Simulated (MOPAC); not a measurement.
# C3H4Cd (CdMe(CCH)): PM7 (COSMO dichloromethane)

Aim: the adiabatic electron affinity of C3H4Cd (CdMe(CCH)) at PM7 (COSMO dichloromethane), from 2 runs. 

Program for the calculation: MOPAC 23.2.5.

5 further runs of the same task are left out: 3 that didn't finish, 2 set aside as unsound or not needed.

**1. The system as given**

C3H4Cd: 8 atoms, total charge 0, spin state singlet. As SMILES, `C#[C][Cd][CH3]`. The shape comes from GFN2-xTB, which is rough for such elements, and wasn't checked as a minimum. The run starts from this shape.

Bond lengths: Cd1–C2 2.174 Å, Cd1–C6 2.140 Å, C6–C7 1.205 Å, C2–H3 1.089 Å, C2–H4 1.089 Å, C2–H5 1.090 Å, C7–H8 1.057 Å. Angles: C2–Cd1–C6 178.4°, Cd1–C6–C7 178.2°, Cd1–C2–H3 111.4°, Cd1–C2–H4 111.7°, Cd1–C2–H5 111.0°, C6–C7–H8 179.0°, H3–C2–H4 107.4°, H3–C2–H5 107.5°, H4–C2–H5 107.5°.

**2. A geometry optimisation at PM7 (COSMO dichloromethane)**

Contents of mol.xyz:

```xyz
8
optimise of C3H4Cd
Cd     0.011410     0.020500     0.000040
C     -0.003530    -0.016540     2.173700
H     -0.839470     0.554380     2.575950
H      0.910250     0.404840     2.590280
H     -0.094080    -1.037100     2.546270
C     -0.000420     0.005130    -2.139960
C      0.005050     0.032040    -3.344780
H      0.010770     0.036750    -4.401500
```

Contents of job.mop:

```
GNORM=1 EPS=8.93 CYCLES=200 PM7 AUX(PRECISION=6) THREADS=1
optimise of C3H4Cd

Cd  0.01141 1  0.02050 1  0.00004 1
C  -0.00353 1 -0.01654 1  2.17370 1
H  -0.83947 1  0.55438 1  2.57595 1
H   0.91025 1  0.40484 1  2.59028 1
H  -0.09408 1 -1.03710 1  2.54627 1
C  -0.00042 1  0.00513 1 -2.13996 1
C   0.00505 1  0.03204 1 -3.34478 1
H   0.01077 1  0.03675 1 -4.40150 1
```

Command:

```sh
$ obabel mol.xyz -omop -xk "GNORM=1 EPS=8.93 CYCLES=200 PM7 AUX(PRECISION=6) THREADS=1" -O job.mop
$ mopac job.mop
```

job.out, shortened:

```text
MOPAC v23.2.5
PM7 CALCULATION RESULTS
[...]
 *  GNORM      - EXIT WHEN GRADIENT NORM DROPS BELOW 1.000
[...]
           Empirical Formula: C3 H4 Cd  =     8 atoms
      MOLECULAR POINT GROUP   :   C1
[...]
 CYCLE:     1 TIME:   0.008 TIME LEFT:  2.00D  GRAD.:    47.980 HEAT:  104.5467
[...]
 CYCLE:    12 TIME:   0.004 TIME LEFT:  2.00D  GRAD.:     0.416 HEAT:  100.7839
[...]
     SCF FIELD WAS ACHIEVED
[...]
          FINAL HEAT OF FORMATION =        100.78393 KCAL/MOL =     421.67998 KJ/MOL
          VAN DER WAALS AREA      =        119.71 SQUARE ANGSTROMS
          DIELECTRIC ENERGY       =         -0.25548 EV
          COSMO AREA              =        119.71 SQUARE ANGSTROMS
          COSMO VOLUME            =         97.05 CUBIC ANGSTROMS
          GRADIENT NORM           =          0.41576          =       0.14699 PER ATOM
          IONIZATION POTENTIAL    =         11.085582 EV
          HOMO LUMO ENERGIES (EV) =        -11.086  1.225
          NO. OF FILLED LEVELS    =          9
          MOLECULAR WEIGHT        =        152.4746         POINT GROUP:  C3v
[...]
                             CARTESIAN COORDINATES
   1   Cd        0.009881820     0.017250481     0.028256135
   2    C       -0.003073453    -0.016065045     2.128269858
   3    H       -0.867248521     0.579073064     2.420703196
   4    H        0.944676183     0.423894537     2.434676416
   5    H       -0.094952953    -1.069093143     2.393306016
   6    C        0.003318313     0.018378197    -2.100524371
   7    C        0.004815504     0.025875194    -3.309341619
   8    H        0.007462486     0.033220798    -4.337311071
           Empirical Formula: C3 H4 Cd  =     8 atoms
      MOLECULAR POINT GROUP   :   C3v
[...]
              NET ATOMIC CHARGES AND DIPOLE CONTRIBUTIONS
  ATOM NO.   TYPE          CHARGE      No. of ELECS.   s-Pop       p-Pop
    1         Cd           0.467886        1.5321     0.83840     0.69372
    2          C          -0.634827        4.6348     1.04221     3.59262
    3          H           0.170207        0.8298     0.82979
    4          H           0.170027        0.8300     0.82997
    5          H           0.170517        0.8295     0.82948
    6          C          -0.235997        4.2360     1.24626     2.98974
    7          C          -0.283290        4.2833     1.14500     3.13829
    8          H           0.175477        0.8245     0.82452
 DIPOLE           X         Y         Z       TOTAL
 POINT-CHG.     0.012     0.004     2.730     2.730
 HYBRID         0.006     0.016    -0.671     0.671
 SUM            0.019     0.019     2.059     2.059
[...]
 * JOB ENDED NORMALLY *
[...]
```

Run time: 0.14 s. Hardware: 1 thread of Arm Neoverse N1, shared host.

Steps, from the record of the run:

| step | energy from the first frame kept (eV) | largest force (eV/Å) |
| --- | --- | --- |
| 0 | 0.0000 | 1.0984 |
| 1 | -0.0312 | 0.8970 |
| 2 | -0.0758 | 0.4743 |
| 3 | -0.1279 | 0.3319 |
| 4 | -0.1416 | 0.6606 |
| 5 | -0.1573 | 0.5770 |
| 6 | -0.1576 | 0.4635 |
| 7 | -0.1600 | 0.0965 |
| 8 | -0.1611 | 0.0709 |
| 9 | -0.1630 | 0.1114 |
| 10 | -0.1632 | 0.0496 |
| 11 | -0.1632 | 0.0079 |

After the run. Bond lengths: Cd1–C2 2.100 Å, Cd1–C6 2.129 Å, C6–C7 1.209 Å, C2–H3 1.089 Å, C2–H4 1.089 Å, C2–H5 1.090 Å, C7–H8 1.028 Å. Angles: C2–Cd1–C6 179.0°, Cd1–C6–C7 179.6°, Cd1–C2–H3 105.3°, Cd1–C2–H4 105.6°, Cd1–C2–H5 105.0°, C6–C7–H8 179.9°, H3–C2–H4 113.2°, H3–C2–H5 113.3°, H4–C2–H5 113.3°.

**3. The doublet anion at the same level**

mol.xyz, as its differences from that of step 2:

```diff
@@ -1,3 +1,3 @@
 8
-optimise of C3H4Cd
+C3H4Cd charge -1
 Cd     0.011410     0.020500     0.000040
```

Contents of c3h4cd.mop:

```
PM7 DOUBLET CHARGE=-1 UHF CYCLES=200 GNORM=1 EPS=8.93 THREADS=1 AUX(PRECISION=6)
C3H4Cd charge -1

Cd  0.01141 1  0.02050 1  0.00004 1
C  -0.00353 1 -0.01654 1  2.17370 1
H  -0.83947 1  0.55438 1  2.57595 1
H   0.91025 1  0.40484 1  2.59028 1
H  -0.09408 1 -1.03710 1  2.54627 1
C  -0.00042 1  0.00513 1 -2.13996 1
C   0.00505 1  0.03204 1 -3.34478 1
H   0.01077 1  0.03675 1 -4.40150 1
```

Command:

```sh
$ obabel mol.xyz -omop -xk "PM7 DOUBLET CHARGE=-1 UHF CYCLES=200 GNORM=1 EPS=8.93 THREADS=1 AUX(PRECISION=6)" -O c3h4cd.mop
$ mopac c3h4cd.mop
```

c3h4cd.out:

```text
MOPAC v23.2.5
PM7 CALCULATION RESULTS
[...]
 *  GNORM      - EXIT WHEN GRADIENT NORM DROPS BELOW 1.000
[...]
           Empirical Formula: C3 H4 Cd  =     8 atoms
      MOLECULAR POINT GROUP   :   C1
[...]
 CYCLE:     1 TIME:   0.023 TIME LEFT:  2.00D  GRAD.:   125.011 HEAT:  62.24681
[...]
 CYCLE:    46 TIME:   0.012 TIME LEFT:  2.00D  GRAD.:     0.838 HEAT:  33.70691
[...]
     SCF FIELD WAS ACHIEVED
[...]
          FINAL HEAT OF FORMATION =         33.70691 KCAL/MOL =     141.02972 KJ/MOL
          VAN DER WAALS AREA      =        121.83 SQUARE ANGSTROMS
          DIELECTRIC ENERGY       =         -2.14497 EV
          COSMO AREA              =        121.83 SQUARE ANGSTROMS
          COSMO VOLUME            =        102.43 CUBIC ANGSTROMS
          GRADIENT NORM           =          0.83782          =       0.29621 PER ATOM
          IONIZATION POTENTIAL    =          6.583597 EV
          ALPHA SOMO LUMO (EV)    =         -6.584  2.964
          BETA  SOMO LUMO (EV)    =         -8.530  1.485
          NO. OF ALPHA ELECTRONS  =         10
          NO. OF BETA  ELECTRONS  =          9
          MOLECULAR WEIGHT        =        152.4746         POINT GROUP:  C1
[...]
                             CARTESIAN COORDINATES
   1   Cd        0.176679976     0.882680370     0.146333270
   2    C       -0.138784219    -0.734768533     1.707754656
   3    H       -1.055345239    -0.453057947     2.180943799
   4    H        0.730490339    -0.677449192     2.326516264
   5    H       -0.197129826    -1.598573005     1.075137483
   6    C       -0.035713626    -0.110232999    -1.908459679
   7    C       -0.125841314    -0.670975848    -3.065403689
   8    H       -0.195323996    -1.112808302    -3.971667002
           Empirical Formula: C3 H4 Cd  =     8 atoms
      MOLECULAR POINT GROUP   :   C1
[...]
              NET ATOMIC CHARGES AND DIPOLE CONTRIBUTIONS
  ATOM NO.   TYPE          CHARGE      No. of ELECS.   s-Pop       p-Pop
    1         Cd           0.045415        1.9546     1.20926     0.74532
    2          C          -0.846544        4.8465     1.02514     3.82140
    3          H           0.134870        0.8651     0.86513
    4          H           0.132780        0.8672     0.86722
    5          H           0.145655        0.8543     0.85435
    6          C          -0.168155        4.1682     1.40989     2.75826
    7          C          -0.588086        4.5881     1.14921     3.43888
    8          H           0.144064        0.8559     0.85594
 DIPOLE           X         Y         Z       TOTAL
 POINT-CHG.     0.986     4.981     3.522     6.179
 HYBRID        -0.151    -0.821    -0.993     1.298
 SUM            0.834     4.160     2.529     4.939
[...]
                    (S**2)  =    0.752382
[...]
 * JOB ENDED NORMALLY *
[...]
```

It took 0.41 s on 1 thread of Arm Neoverse N1, shared host.

The path in brief:

| step | energy from the first frame kept (eV) | largest force (eV/Å) |
| --- | --- | --- |
| 0 | 0.0000 | 4.0467 |
| 2 | -0.5443 | 1.3047 |
| 4 | -0.6552 | 0.3857 |
| 6 | -0.6679 | 0.7786 |
| 8 | -0.6755 | 0.0926 |
| 10 | -0.6798 | 0.1772 |
| 12 | -0.6810 | 0.0760 |
| 14 | -0.6818 | 0.1654 |
| 16 | -0.7029 | 0.7404 |
| 18 | -0.7474 | 0.8598 |
| 20 | -0.8074 | 0.2745 |
| 22 | -0.8594 | 0.3502 |
| 24 | -0.9322 | 0.2735 |
| 26 | -0.9812 | 0.6847 |
| 28 | -1.0509 | 4.0268 |
| 30 | -1.1413 | 2.8639 |
| 32 | -1.1947 | 0.4209 |
| 34 | -1.2055 | 0.4481 |
| 36 | -1.2173 | 0.6358 |
| 38 | -1.2263 | 0.5870 |
| 40 | -1.2371 | 0.1786 |
| 42 | -1.2379 | 0.0413 |
| 44 | -1.2380 | 0.0470 |
| 45 | -1.2376 | 0.0258 |

After the run. Bond lengths: Cd1–C2 2.270 Å, Cd1–C6 2.292 Å, C6–C7 1.289 Å, C2–H3 1.069 Å, C2–H4 1.069 Å, C2–H5 1.072 Å, C7–H8 1.011 Å. Angles: C2–Cd1–C6 107.2°, Cd1–C6–C7 178.7°, Cd1–C2–H3 103.6°, Cd1–C2–H4 104.3°, Cd1–C2–H5 100.1°, C6–C7–H8 179.9°, H3–C2–H4 115.3°, H3–C2–H5 115.3°, H4–C2–H5 115.4°.

**4. What came out**

At PM7 (COSMO dichloromethane):

```
                                                              quantity           value
                                         singlet C3H4Cd: dipole moment          2.06 D
                                           singlet C3H4Cd: HOMO energy       -11.09 eV
                                           singlet C3H4Cd: LUMO energy         1.23 eV
                                         singlet C3H4Cd: HOMO–LUMO gap        12.31 eV
                                     singlet C3H4Cd: heat of formation  100.8 kcal/mol
                             doublet anion: HOMO energy (over α and β)        -6.58 eV
                             doublet anion: LUMO energy (over α and β)         1.49 eV
                                      doublet anion: heat of formation   33.7 kcal/mol
                                                   doublet anion: ⟨S²⟩           0.752
adiabatic electron affinity (to the doublet anion, no zero-point term)        2.909 eV
```

In words: The adiabatic electron affinity (to the doublet anion, no zero-point term) is 2.91 eV (281 kJ/mol). The optimisation (singlet C3H4Cd) took 11 steps and changed the energy by -0.163 eV. The optimisation (doublet anion) took 45 steps and changed the energy by -1.238 eV.
